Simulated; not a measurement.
# CH7NSeSi, SMILES NC[Se][SiH3]: vertical energies of changing the electron count

With the Python package of the program (0.2.0).

The cells in order, each with its output:

In [1]:
```python
import dft as az
```

In [2]:
```python
config = {
    'basis_set': 'def2-SVPD',
    'xc': 'pbe',
    'dispersion': 'd4',
}


def single_point(molecule, charge=0, unpaired=0):
    calc = (
        molecule.calculation()
        .basis(gaussian=config['basis_set'])
        .functional(config['xc'], dispersion=config['dispersion'])
    )
    if charge:
        calc = calc.charge(charge)
    if unpaired:
        calc = calc.spin('collinear', total=unpaired)
    report = calc.run().report
    if report['published_state_doubts']:
        print('  doubts:', report['published_state_doubts'])
    return report['free_energy_ev']
```

In [3]:
```python
ch7nsesi = (
    az.Crystal.molecule()
    .atom('N', [0.1709, 1.5423, -0.1442])
    .atom('C', [0.4181, 0.6669, 0.9352])
    .atom('Se', [1.331, -0.897, 0.2418])
    .atom('Si', [-0.4212, -1.6882, -0.8116])
    .atom('H', [1.0313, 1.9461, -0.544])
    .atom('H', [-0.3893, 2.421, 0.2459])
    .atom('H', [1.0917, 1.1762, 1.6938])
    .atom('H', [-0.4819, 0.3701, 1.4256])
    .atom('H', [-1.5639, -1.8966, 0.2167])
    .atom('H', [-0.9397, -0.7251, -1.793])
    .atom('H', [-0.1816, -2.9727, -1.4457])
)
```

In [4]:
```python
# total-energy differences at one geometry
parent = single_point(ch7nsesi, 0, 0)
cation = single_point(ch7nsesi, 1, 1)
print(f'E(N)   = {parent:.5f} eV')
print(f'E(N-1) = {cation:.5f} eV  (1 unpaired)')
print(f'vertical ionisation energy {cation - parent:.3f} eV')
anion = single_point(ch7nsesi, -1, 1)
print(f'E(N+1) = {anion:.5f} eV  (1 unpaired)')
print(f'vertical electron affinity {parent - anion:.3f} eV' + ('' if anion < parent else ' (unbound in this basis)'))
print(f'fundamental gap IP - EA = {cation + anion - 2 * parent:.3f} eV')
```
```text
E(N)   = -75838.97578 eV
E(N-1) = -75830.52806 eV  (1 unpaired)
vertical ionisation energy 8.448 eV
E(N+1) = -75838.09289 eV  (1 unpaired)
vertical electron affinity -0.883 eV (unbound in this basis)
fundamental gap IP - EA = 9.331 eV
```

At this unrelaxed geometry removing an electron costs 8.45 eV and an added one is unbound in this basis (by 0.88 eV).

Notes:
- Total energies depend on the basis set; only differences at equal settings carry meaning.
- The geometry is a force-field or estimated start, not a minimum of this method, and the basis set is short of its limit. All parts are taken at fixed geometry, without zero-point energy. At an unrelaxed start these energies can be a whole eV from those at the minimum, and a small affinity can change sign.
- A negative electron affinity means that the anion is unbound here; its size hangs on the basis and tends to about zero as the basis grows, and so does its part in any gap built on it.
- The whole script took 79 s on 1 thread of Arm Neoverse V1, on a shared host, peak memory 0.54 GiB.
